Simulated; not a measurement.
# In2O3: one candidate structure

Aim: relax In2O3 from this start, A-type sesquioxide type (P-3m1, No. 164), and see where it ends.

Program: an electronic-structure code. Level of theory: DFT r2SCAN, scalar-relativistic, plane waves, PAW. These are calculated values, not measurements.

### 1 The starting structure

It takes space group P-3m1 (No. 164, trigonal). The conventional cell has a = 3.611 Å, b = 3.611 Å, c = 5.618 Å, α = 90.00°, β = 90.00°, γ = 120.00°. In (site symmetry 3m) is surrounded by 7 O at 2.17 to 2.50 Å. O (site symmetry -3m) is surrounded by 6 In at 2.50 Å. O (site symmetry 3m) has 4 In at 2.17 to 2.25 Å as nearest neighbours.

As a file:

```cif
data_structure
_symmetry_space_group_name_H-M 'P-3m1'
_symmetry_Int_Tables_number 164
_cell_length_a 3.6108
_cell_length_b 3.6108
_cell_length_c 5.6178
_cell_angle_alpha 90.000
_cell_angle_beta 90.000
_cell_angle_gamma 120.000
_cell_volume 63.43
loop_
_atom_site_label
_atom_site_type_symbol
_atom_site_symmetry_multiplicity
_atom_site_Wyckoff_symbol
_atom_site_fract_x
_atom_site_fract_y
_atom_site_fract_z
_atom_site_occupancy
In1 In 2 d 0.33333 0.66667 0.24500 1
O1 O 1 a 0.00000 0.00000 0.00000 1
O2 O 2 d 0.33333 0.66667 0.64500 1
```

### 2 A first look at the start

File input.yaml:

```yaml
crystal:
  lattice:
    - [3.6108183407, 0.0, 0.0]
    - [-1.8054091703, 3.1270604115, 0.0]
    - [0.0, 0.0, 5.6178468092]
  atoms:
    - { symbol: In, position: [0.3333333333, 0.6666666667, 0.245] }
    - { symbol: In, position: [0.6666666667, 0.3333333333, 0.755] }
    - { symbol: O, position: [0.0, 0.0, 0.0] }
    - { symbol: O, position: [0.3333333333, 0.6666666667, 0.645] }
    - { symbol: O, position: [0.6666666667, 0.3333333333, 0.355] }
basis:
  ecutwfc: 500
kpoints:
  mp_grid: { grid: [6, 6, 4] }
hamiltonian:
  xc: r2scan
scf:
  occupations: { method: gaussian, width: 0.1 }
  lower_state_search: "off"
output:
  forces: true
  stress: true
  eigenvalues: true
```

Started as:

```
dft run input.yaml --threads 1 --pin off --max-ram 2560MiB --backend cpu --events-out ev --progress --plain --runs-dir out
```

What it wrote, shortened:

```text
[...]
SCF converged after 8 iterations
Free energy (F): -12929.656649 eV
[...]
E sigma→0 (E₀):  -12929.656648 eV
Entropy (-TS):   -0.000002 eV (-0.000 meV/atom)
Fermi energy:    9.416124 eV
[...]
--- Forces (eV/Å), atoms counted from 1 ---
  atom   1  In     0.00000000    -0.00000000     0.36121753
  atom   2  In    -0.00000000     0.00000000    -0.36121753
  atom   3  O      0.00000000    -0.00000000     0.00000000
  atom   4  O      0.00000000     0.00000000     0.94123511
  atom   5  O     -0.00000000    -0.00000000    -0.94123511
[...]
--- Stress (GPa, compression-positive) ---
      -13.220494      -0.000000       0.000000
        0.000000     -13.220494      -0.000000
        0.000000      -0.000000       1.553665
  P = ⅓ Tr σ = -8.2958 GPa (-82.958 kbar)
--- Band table (eV; the first three rows and the last of 24) ---
  k-point 0: bands = ["-9.7009", "-8.5334", "-7.9130", "-4.1565", "-4.1266", "-4.1266", "-4.1257", "-4.1257", "-3.9523", "-3.9523", "-3.8243", "-3.8243", "-3.2738", "5.0115", "6.0793", "7.2667", "7.2667", "7.9136", "7.9136", "8.2834", "8.2834", "8.7274", "9.6591", "14.8921", "15.8554", [...]
[...]
```

It took 3.6 s on 1 thread of Intel Xeon 6975P-C (Granite Rapids), shared host; peak memory 0.54 GiB.

From the probe: pressure -8.3 GPa, largest force 0.94 eV/Å, gap on this mesh 0.50 eV. Stress or forces are large, so a loose relaxation on a coarse mesh comes first.

### 3 Rough relaxation on the coarse mesh

Edit input.yaml of step 2 so:

```diff
@@ -24 +24,6 @@
   eigenvalues: true
+relax:
+  adjacent_minimum: "off"
+  f_tol: 0.04
+  max_steps: 70
+  cell: { stress_tol: 0.4 }
```

Started as:

```
dft run input.yaml --threads 1 --pin off --max-ram 2560MiB --backend cpu --events-out ev --progress --plain --runs-dir out
```

What it wrote:

```text
Warning: RAYON_NUM_THREADS=1 ignored (pool sized by the plan → 1); use --threads N
Engine: dft, x86_64-unknown-linux-gnu
Pseudopotentials: kind: paw
Pseudopotential: In, paw, valence charge 13, recommended cutoff 500 eV (meta_gga), In.paw
Pseudopotential: O, paw, valence charge 6, recommended cutoff 500 eV (meta_gga), O.paw
Functional definition: r2SCAN
  parameter k0 = 0.174
  parameter k1 = 0.065
  parameter a1 = 4.9479
  exchange = r2scan_x(k0 = k0, k1 = k1, a1 = a1)
  correlation = r2scan_c
Crystal: 5 atoms, lattice volume = 63.432 Å³
Basis set: ecut = 500 eV, 1641 PW (Γ), exchange–correlation on 108×108×180 points (64 copies of the dense FFT grid, shifted against one another)
Bands: 27, of which v1, the nominal top of the filled ones, is band 22 counted from 1 (21 counted from 0)
Symmetry: 12 space group operations
Space group: P-3m1 (ITA 164), of the structure as read, at distance tolerance 4.0e-5 Å
k-points: 24 of 144
Non-local potential: In, projectors of the file, l = 0: 2, l = 1: 2, l = 2: 2, l = 3: 2
Non-local potential: O, projectors of the file, l = 0: 2, l = 1: 2, l = 2: 1
PAW form: soft (Blöchl's): semilocal exchange-correlation on the pseudo side does not see the compensation charge
PAW frozen core: In, regenerated for the run's functional (the file was generated under x = pbe(κ = 0.804, μ = 0.2195149727645171), c = pbe(β = 0.06672455060314922))
PAW frozen core: O, regenerated for the run's functional (the file was generated under x = pbe(κ = 0.804, μ = 0.2195149727645171), c = pbe(β = 0.06672455060314922))
PAW one-centre angular grid: In, 590 points (default); XC on 289 of its mesh's 2783 points in the sphere
PAW one-centre angular grid: O, 302 points (default); XC on 160 Gauss nodes
Initial density: superposition of atomic densities (neutral atoms: chi_scale 0, normalization atom), corrected by the library's trained network
Initial wavefunctions: pseudopotential atomic-orbital guess
Functional: x = r2scan, c = r2scan; τ floored in thin density (d = 2e-4 eV/Å³)
SCF iter   1: F=-12929.626885 eV  HF=-12929.590107 eV  |F-HF|=3.68e-2  |Δ(HF+E_count)|=         —  Δρ=1.30e-2  dr2=9.40e-2  dr2_τ=1.53e-1  ethr=1.77e-3  ⟨swp⟩=5.8  Hψ=2809  notcnv=0
preconditioner: auto → Resta (q_TF=auto, 2.567 Å⁻¹)  ε∞=4.4  [insulator: Δε(μ)=0.583 eV  Ē_g=16.698 eV  σ=0.100 eV  W_gap=1.00  n_scr=22 (ndim 8)  ℏωp=30.9 eV  f_vac=0.024  D(μ)=0.00/eV (n_scr^D=0)  ε∞_Penn≈4.4]
SCF iter   2: F=-12929.653978 eV  HF=-12929.658156 eV  |F-HF|=4.18e-3  |Δ(HF+E_count)|=   6.80e-2  Δρ=6.88e-3  dr2=1.84e-2  dr2_τ=1.67e-3  ethr=2.14e-4  ⟨swp⟩=2.0  Hψ=1541  notcnv=0  defer=23
SCF iter   3: F=-12929.656250 eV  HF=-12929.656685 eV  |F-HF|=4.35e-4  |Δ(HF+E_count)|=   1.47e-3  Δρ=1.64e-3  dr2=1.52e-3  dr2_τ=1.69e-4  ethr=4.19e-5  ⟨swp⟩=2.0  Hψ=1153  notcnv=0  defer=23
SCF iter   4: F=-12929.656384 eV  HF=-12929.656697 eV  |F-HF|=3.13e-4  |Δ(HF+E_count)|=   1.21e-5  Δρ=8.90e-4  dr2=4.13e-4  dr2_τ=6.70e-5  ethr=3.46e-6  ⟨swp⟩=2.0  Hψ=1197  notcnv=0  defer=23
SCF iter   5: F=-12929.656638 eV  HF=-12929.656642 eV  |F-HF|=4.77e-6  |Δ(HF+E_count)|=   5.49e-5  Δρ=2.56e-4  dr2=3.20e-5  dr2_τ=4.84e-6  ethr=9.39e-7  ⟨swp⟩=2.0  Hψ=1196  notcnv=0  defer=23
SCF iter   6: F=-12929.656648 eV  HF=-12929.656648 eV  |F-HF|=1.65e-7  |Δ(HF+E_count)|=   5.54e-6  Δρ=6.58e-5  dr2=2.45e-6  dr2_τ=2.17e-7  ethr=7.27e-8  ⟨swp⟩=2.2  Hψ=909  notcnv=0  defer=23
SCF iter   7: F=-12929.656649 eV  HF=-12929.656649 eV  |F-HF|=3.77e-8  |Δ(HF+E_count)|=   8.38e-7  Δρ=1.48e-5  dr2=1.53e-7  dr2_τ=7.47e-9  ethr=5.58e-9  ⟨swp⟩=2.0  Hψ=1085  notcnv=0  defer=23
SCF iter   8: F=-12929.656649 eV  HF=-12929.656649 eV  |F-HF|=4.95e-10  |Δ(HF+E_count)|=   1.48e-8  Δρ=2.31e-6  dr2=4.48e-9  dr2_τ=2.47e-10  ethr=2.27e-10  ⟨swp⟩=8.9  Hψ=2870  notcnv=0
SCF 1 converged in 8 iterations: F = -12929.656649 eV  dr2 = 4.48e-9
relax step   1: F+E_penalty+E_count = -12929.65664880 eV  Δ(F+E_penalty+E_count) = +0.000e0 eV  max|allowed force component| = 9.412e-1 eV/Å  Δτ_max = 0.0000 Å  P = -8.296 GPa  Ω = 63.432 Å³  (8 SCF iters, dr2 threshold 1.00e-7 eV, accepted)
Crystal: 5 atoms, lattice volume = 60.683 Å³
Basis set: ecut = 500 eV, 1521 PW (Γ), exchange–correlation on 108×108×180 points (64 copies of the dense FFT grid, shifted against one another)
Initial density: handed on by an earlier stage of this run
Initial wavefunctions: those handed on with the density
iter 1 solved again at ethr=1.14e-4 eV; its pass at ethr=3.10e-3 eV (dr2=5.03e-2 eV) is discarded
SCF iter   1: F=-12929.870648 eV  HF=-12929.784646 eV  |F-HF|=8.60e-2  |Δ(HF+E_count)|=         —  Δρ=1.10e-2  dr2=4.93e-2  dr2_τ=1.90e-1  ethr=1.14e-4  ⟨swp⟩=1.0  Hψ=3676  notcnv=0
preconditioner: auto → Resta (q_TF=auto, 2.586 Å⁻¹)  ε∞=4.4  [insulator: Δε(μ)=1.051 eV  Ē_g=17.151 eV  σ=0.100 eV  W_gap=1.00  n_scr=22 (ndim 8)  ℏωp=31.6 eV  f_vac=0.015  D(μ)=0.00/eV (n_scr^D=0)  ε∞_Penn≈4.4]
SCF iter   2: F=-12929.890111 eV  HF=-12929.893220 eV  |F-HF|=3.11e-3  |Δ(HF+E_count)|=   1.09e-1  Δρ=4.76e-3  dr2=1.02e-2  dr2_τ=7.67e-4  ethr=1.12e-4  ⟨swp⟩=2.0  Hψ=1392  notcnv=0
SCF iter   3: F=-12929.890779 eV  HF=-12929.892940 eV  |F-HF|=2.16e-3  |Δ(HF+E_count)|=   2.79e-4  Δρ=2.30e-3  dr2=3.15e-3  dr2_τ=4.25e-4  ethr=2.32e-5  ⟨swp⟩=2.1  Hψ=1278  notcnv=0
SCF iter   4: F=-12929.892530 eV  HF=-12929.892597 eV  |F-HF|=6.68e-5  |Δ(HF+E_count)|=   3.44e-4  Δρ=9.20e-4  dr2=4.90e-4  dr2_τ=5.08e-5  ethr=7.16e-6  ⟨swp⟩=2.1  Hψ=925  notcnv=0
SCF iter   5: F=-12929.892604 eV  HF=-12929.892644 eV  |F-HF|=4.00e-5  |Δ(HF+E_count)|=   4.70e-5  Δρ=3.49e-4  dr2=1.02e-4  dr2_τ=5.23e-6  ethr=1.11e-6  ⟨swp⟩=2.0  Hψ=949  notcnv=0
SCF iter   6: F=-12929.892631 eV  HF=-12929.892633 eV  |F-HF|=2.47e-6  |Δ(HF+E_count)|=   1.05e-5  Δρ=1.16e-4  dr2=9.14e-6  dr2_τ=8.84e-7  ethr=2.31e-7  ⟨swp⟩=2.0  Hψ=856  notcnv=0
SCF iter   7: F=-12929.892633 eV  HF=-12929.892633 eV  |F-HF|=8.28e-9  |Δ(HF+E_count)|=   1.63e-7  Δρ=3.48e-5  dr2=7.49e-7  dr2_τ=3.22e-8  ethr=2.08e-8  ⟨swp⟩=2.2  Hψ=1047  notcnv=0
SCF iter   8: F=-12929.892633 eV  HF=-12929.892633 eV  |F-HF|=2.31e-9  |Δ(HF+E_count)|=   1.14e-7  Δρ=6.10e-6  dr2=1.93e-8  dr2_τ=1.87e-9  ethr=1.14e-9  ⟨swp⟩=5.3  Hψ=2575  notcnv=0
SCF 2 converged in 8 iterations: F = -12929.892633 eV  dr2 = 1.93e-8
relax step   2: F+E_penalty+E_count = -12929.89263304 eV  Δ(F+E_penalty+E_count) = -2.360e-1 eV  max|allowed force component| = 6.800e-1 eV/Å  Δτ_max = 0.0292 Å  P = +1.103 GPa  Ω = 60.683 Å³  energy of the carried Pulay correction = +1.372e-3 eV  (8 SCF iters, dr2 threshold 5.00e-7 eV, accepted)
Crystal: 5 atoms, lattice volume = 60.138 Å³
Basis set: ecut = 500 eV, 1533 PW (Γ), exchange–correlation on 108×108×180 points (64 copies of the dense FFT grid, shifted against one another)
iter 1 solved again at ethr=1.11e-4 eV; its pass at ethr=3.10e-3 eV (dr2=4.88e-2 eV) is discarded
SCF iter   1: F=-12929.930574 eV  HF=-12929.910629 eV  |F-HF|=1.99e-2  |Δ(HF+E_count)|=         —  Δρ=1.01e-2  dr2=4.91e-2  dr2_τ=1.50e-1  ethr=1.11e-4  ⟨swp⟩=1.0  Hψ=3925  notcnv=0
preconditioner: auto → Resta (q_TF=auto, 2.590 Å⁻¹)  ε∞=4.4  [insulator: Δε(μ)=1.205 eV  Ē_g=17.172 eV  σ=0.100 eV  W_gap=1.00  n_scr=22 (ndim 8)  ℏωp=31.8 eV  f_vac=0.022  D(μ)=0.00/eV (n_scr^D=0)  ε∞_Penn≈4.4]
SCF iter   2: F=-12929.957703 eV  HF=-12929.958566 eV  |F-HF|=8.63e-4  |Δ(HF+E_count)|=   4.79e-2  Δρ=3.63e-3  dr2=4.18e-3  dr2_τ=6.42e-4  ethr=1.11e-4  ⟨swp⟩=2.0  Hψ=1321  notcnv=0
SCF iter   3: F=-12929.958794 eV  HF=-12929.958754 eV  |F-HF|=4.03e-5  |Δ(HF+E_count)|=   1.88e-4  Δρ=1.16e-3  dr2=4.54e-4  dr2_τ=7.40e-5  ethr=9.51e-6  ⟨swp⟩=2.2  Hψ=1222  notcnv=0
SCF iter   4: F=-12929.958894 eV  HF=-12929.958924 eV  |F-HF|=3.06e-5  |Δ(HF+E_count)|=   1.70e-4  Δρ=5.85e-4  dr2=1.45e-4  dr2_τ=2.23e-5  ethr=1.03e-6  ⟨swp⟩=2.0  Hψ=1122  notcnv=0
SCF iter   5: F=-12929.958930 eV  HF=-12929.958944 eV  |F-HF|=1.43e-5  |Δ(HF+E_count)|=   1.99e-5  Δρ=1.59e-4  dr2=2.19e-5  dr2_τ=2.41e-6  ethr=3.28e-7  ⟨swp⟩=2.0  Hψ=1126  notcnv=0
SCF iter   6: F=-12929.958941 eV  HF=-12929.958942 eV  |F-HF|=1.15e-6  |Δ(HF+E_count)|=   1.82e-6  Δρ=7.33e-5  dr2=3.16e-6  dr2_τ=2.93e-7  ethr=4.98e-8  ⟨swp⟩=2.5  Hψ=982  notcnv=0
SCF iter   7: F=-12929.958943 eV  HF=-12929.958943 eV  |F-HF|=2.34e-8  |Δ(HF+E_count)|=   1.07e-7  Δρ=1.60e-5  dr2=1.06e-7  dr2_τ=1.03e-8  ethr=1.14e-9  ⟨swp⟩=6.0  Hψ=2980  notcnv=0
SCF 3 converged in 7 iterations: F = -12929.958943 eV  dr2 = 1.06e-7
relax step   3: F+E_penalty+E_count = -12929.95894253 eV  Δ(F+E_penalty+E_count) = -6.631e-2 eV  max|allowed force component| = 1.756e-1 eV/Å  Δτ_max = 0.0413 Å  P = +2.819 GPa  Ω = 60.138 Å³  energy of the carried Pulay correction = +1.651e-3 eV  (7 SCF iters, dr2 threshold 5.00e-7 eV, accepted)
[... 12 lines left out ...]
relax step   4: F+E_penalty+E_count = -12929.98853270 eV  Δ(F+E_penalty+E_count) = -2.959e-2 eV  max|allowed force component| = 3.587e-2 eV/Å  Δτ_max = 0.0203 Å  P = +0.447 GPa  Ω = 61.200 Å³  energy of the carried Pulay correction = +1.109e-3 eV  (7 SCF iters, dr2 threshold 5.00e-7 eV, accepted)
[... 11 lines left out ...]
relax step   5: F+E_penalty+E_count = -12929.99304599 eV  Δ(F+E_penalty+E_count) = -4.513e-3 eV  max|allowed force component| = 7.157e-2 eV/Å  Δτ_max = 0.0071 Å  P = +0.061 GPa  Ω = 61.698 Å³  energy of the carried Pulay correction = +8.584e-4 eV  (6 SCF iters, dr2 threshold 5.00e-7 eV, accepted)
[... 10 lines left out ...]
relax step   6: F+E_penalty+E_count = -12929.99330494 eV  Δ(F+E_penalty+E_count) = -2.589e-4 eV  max|allowed force component| = 2.338e-2 eV/Å  Δτ_max = 0.0055 Å  P = -0.037 GPa  Ω = 61.716 Å³  energy of the carried Pulay correction = +8.493e-4 eV  (6 SCF iters, dr2 threshold 3.20e-7 eV, accepted)
Basis set: ecut = 500 eV, 1583 PW (Γ), exchange–correlation on 100×100×180 points (64 copies of the dense FFT grid, shifted against one another)
Initial wavefunctions: pseudopotential atomic-orbital guess (no wavefunctions were taken with the density)
iter 1 solved again at ethr=2.43e-8 eV; its pass at ethr=3.10e-3 eV (dr2=1.07e-5 eV) is discarded
SCF iter   1: F=-12929.992873 eV  HF=-12929.992675 eV  |F-HF|=1.98e-4  |Δ(HF+E_count)|=         —  Δρ=3.90e-4  dr2=5.86e-6  dr2_τ=2.64e-5  ethr=2.43e-8  ⟨swp⟩=4.0  Hψ=4917  notcnv=0
preconditioner: auto → Resta (q_TF=auto, 2.579 Å⁻¹)  ε∞=4.4  [insulator: Δε(μ)=1.315 eV  Ē_g=17.063 eV  σ=0.100 eV  W_gap=1.00  n_scr=22 (ndim 8)  ℏωp=31.4 eV  f_vac=0.024  D(μ)=0.00/eV (n_scr^D=0)  ε∞_Penn≈4.4]
SCF iter   2: F=-12929.992879 eV  HF=-12929.992831 eV  |F-HF|=4.78e-5  |Δ(HF+E_count)|=   1.56e-4  Δρ=2.01e-4  dr2=1.65e-6  dr2_τ=9.76e-6  ethr=1.33e-8  ⟨swp⟩=2.0  Hψ=1216  notcnv=0
SCF iter   3: F=-12929.992882 eV  HF=-12929.992882 eV  |F-HF|=6.75e-8  |Δ(HF+E_count)|=   5.03e-5  Δρ=1.97e-5  dr2=1.48e-7  dr2_τ=3.75e-8  ethr=3.75e-9  ⟨swp⟩=2.0  Hψ=1176  notcnv=0
SCF iter   4: F=-12929.992882 eV  HF=-12929.992882 eV  |F-HF|=6.83e-9  |Δ(HF+E_count)|=   4.99e-9  Δρ=4.12e-6  dr2=5.60e-9  dr2_τ=1.81e-9  ethr=3.37e-10  ⟨swp⟩=2.0  Hψ=1128  notcnv=0
SCF iter   5: F=-12929.992882 eV  HF=-12929.992882 eV  |F-HF|=2.86e-9  |Δ(HF+E_count)|=   9.32e-9  Δρ=2.74e-6  dr2=3.88e-9  dr2_τ=5.20e-10  ethr=7.27e-12  ⟨swp⟩=5.0  Hψ=2366  notcnv=0
SCF iter   6: F=-12929.992882 eV  HF=-12929.992882 eV  |F-HF|=9.46e-11  |Δ(HF+E_count)|=  6.46e-10  Δρ=6.11e-7  dr2=2.15e-10  dr2_τ=2.60e-11  ethr=7.27e-12  ⟨swp⟩=4.9  Hψ=2055  notcnv=0
SCF 7 converged in 6 iterations: F = -12929.992882 eV  dr2 = 2.15e-10
relax step   7: F+E_penalty+E_count = -12929.99288174 eV  Δ(F+E_penalty+E_count) = +4.232e-4 eV  max|allowed force component| = 2.277e-2 eV/Å  Δτ_max = 0.0000 Å  P = +0.001 GPa  Ω = 61.716 Å³  stress off target by 7.81e-2 GPa  SCF on the basis re-selected at this cell (its energy is not comparable with the rows above)  (6 SCF iters)
basis re-selected at this cell: Δ(F+E_penalty+E_count) = +4.232e-4 eV, ΔP = +0.038 GPa vs the last step (what re-selecting the basis moved, of the pressure what is left beyond the Pulay correction that the steps carried, after the strain that the cell walked since its last selection, with what the two solves' SCF thresholds leave and, on support functions, any second-order correction that the steps lacked; it is no measure of the basis error at this ecutwfc). The dense FFT grid was sized anew with the basis: this SCF ran on 25×25×45 points, the steps before it on 27×27×45, so part of this shift can come from that change (see relax.cell in the input reference). This SCF's stress stands 7.81e-2 GPa from its target on what of the cell is left free (relax.cell.stress_tol is 4.00e-1 GPa) and its largest allowed force component is 2.28e-2 eV/Å (relax.f_tol is 4.00e-2 eV/Å): within both
SCF converged after 6 iterations
Free energy (F): -12929.992882 eV
Harris-Foulkes:  -12929.992882 eV  (|F-HF|=9.46e-11)
Internal energy: -12929.992882 eV  (E = F + TS)
E sigma→0 (E₀):  -12929.992882 eV
Fermi energy:    9.946962 eV
--- Per-component energies (eV) ---
  E_band       = 8.695296
  E_kinetic    = 1019.615603
  E_local      = -2776.958314  (includes V_loc(G=0)·N_el)
  E_nonlocal   = 886.983437
  E_hartree    = 1063.042578
  E_xc         = -618.673716
  E_vxc        = -525.066365  (∫ρ·V_xc dr)
  E_paw        = -8861.944714  (= ΣΔE_a)
  E_vpaw       = -755.992439  (= ΣTr[D̂ρ^β])
  E_aug_tail   = 0.002910  (compensation charges beyond the density's cutoff)
  E_vtau       = 34.025014  (kinetic-family band-sum trace: ∫τ·v_τ [+ j·A + Jᵃ·Aᵃ] dr)
  E_ewald      = -3643.895935
  E_core_change = 1.835269  (= ΣΔE_core)
  E_smearing   = -0.000000  (= −TS)
  E_closure    = 0.000000  (closes the sum)
  Σ components = -12929.992882   (vs F -12929.992882, Δ=0.00e0)
--- Forces (eV/Å), atoms counted from 1 ---
  atom   1  In     0.00000000     0.00000000     0.02276620
  atom   2  In    -0.00000000    -0.00000000    -0.02276620
  atom   3  O     -0.00000000     0.00000000     0.00000000
  atom   4  O      0.00000000     0.00000000     0.02256757
  atom   5  O     -0.00000000     0.00000000    -0.02256757
  max |Σ_I F_I| component: 2.20e-17 eV/Å
--- Stress (GPa, compression-positive) ---
       -0.037800      -0.000000       0.000000
       -0.000000      -0.037800      -0.000000
        0.000000      -0.000000       0.078137
  P = ⅓ Tr σ = 0.0008 GPa (0.008 kbar)
--- Band table (eV; the first three rows and the last of 24) ---
  k-point 0: bands = ["-9.5655", "-8.6050", "-7.8490", "-3.7747", "-3.7747", "-3.7373", "-3.7373", "-3.6077", "-3.4151", "-3.4151", "-3.3207", "-3.3207", "-3.0116", "5.3035", "6.3412", "8.0163", "8.0163", "8.2364", "8.2364", "8.7092", "8.7092", "9.2804", "10.5993", "15.0688", "15.9499", "21.3382", "21.3382"]
  k-point 1: bands = ["-9.4735", "-8.7942", "-7.7467", "-3.8004", "-3.8004", "-3.7152", "-3.7152", "-3.6066", "-3.4065", "-3.4065", "-3.3251", "-3.3251", "-3.0391", "5.4068", "6.5428", "7.9337", "7.9337", "8.3600", "8.3600", "8.4307", "8.6715", "8.6715", "11.6082", "14.5870", "15.8039", "20.8056", "20.8056"]
  k-point 2: bands = ["-9.3099", "-9.0326", "-7.6668", "-3.8162", "-3.8162", "-3.7032", "-3.7032", "-3.6048", "-3.3956", "-3.3956", "-3.3313", "-3.3313", "-3.0671", "5.5152", "6.9199", "7.6811", "7.8812", "7.8812", "8.4915", "8.4915", "8.5960", "8.5960", "12.7156", "13.6985", "15.6959", "20.5024", "20.5024"]
  k-point 23: bands = ["-8.7912", "-8.7912", "-7.9684", "-3.6143", "-3.5752", "-3.5752", "-3.3938", "-3.3610", "-3.3547", "-3.3547", "-3.1070", "-2.4904", "-2.4904", "4.1232", "4.1232", "4.8330", "6.9665", "7.1446", "7.1446", "8.2902", "8.2902", "8.7770", "15.9133", "15.9133", "19.1719", "19.1719", "19.3393"]
--- Relaxed structure (6 steps of the walk, 6 accepted, 1 SCFs on fresh bases) ---
  F+E_penalty+E_count = -12929.99288174 eV   max|allowed force component| = 2.277e-2 eV/Å   (the final SCF, on the basis selected at the relaxed cell)
  cell:  # Å, volume = 61.7162 Å³
    - [3.42035287327805, -2.734477689959139e-11, -3.372911918816127e-29]
    - [-1.7101764366153438, 2.9621124781795607, 3.653351895342779e-18]
    - [-1.7577573739355288e-33, 6.563343391951415e-18, 6.091532163080574]
  atoms:
    - { symbol: In, position: [0.3333333333333332, 0.6666666666666666, 0.2370622742784776] }
    - { symbol: In, position: [0.6666666666666665, 0.3333333333333333, 0.7629377257215223] }
    - { symbol: O, position: [-1.450404462929317e-34, -7.672981671829739e-35, 1.2351518543623923e-19] }
    - { symbol: O, position: [0.3333333333333332, 0.6666666666666666, 0.6539699506218745] }
    - { symbol: O, position: [0.6666666666666665, 0.3333333333333333, 0.34603004937812537] }
```

It took 22 s on 1 thread of Intel Xeon 6975P-C (Granite Rapids), shared host; peak memory 0.56 GiB.

The steps of the relaxation:

```csv
step,energy from step 1 (eV/cell),largest force component (eV/Å),pressure (GPa),volume (Å³)
1,0.0000,0.9412,-8.30,63.43
2,-0.2360,0.6800,1.10,60.68
3,-0.3023,0.1756,2.82,60.14
4,-0.3319,0.0359,0.45,61.20
5,-0.3364,0.0716,0.06,61.70
6,-0.3367,0.0234,-0.04,61.72
7,-0.3362,0.0228,0.00,61.72
```

Step 1 is the start. Step 7 repeats the geometry before it on a plane-wave basis chosen anew for that cell, so its energy need not be comparable with the rows above.

|  | before | after | change |
| --- | --- | --- | --- |
| a (Å) | 3.611 | 3.420 | -5.3 % |
| b (Å) | 3.611 | 3.420 | -5.3 % |
| c (Å) | 5.618 | 6.092 | +8.4 % |
| volume (Å³/atom) | 12.69 | 12.34 | -2.7 % |
| shortest distance (Å) | 2.174 | 2.083 | -4.2 % |
| space group (0.01 Å) | P-3m1 | P-3m1 | same |

The run keeps the 12 symmetry operations of the start, so it could not have lowered the symmetry.

(Part 1 of 2 ends here.)
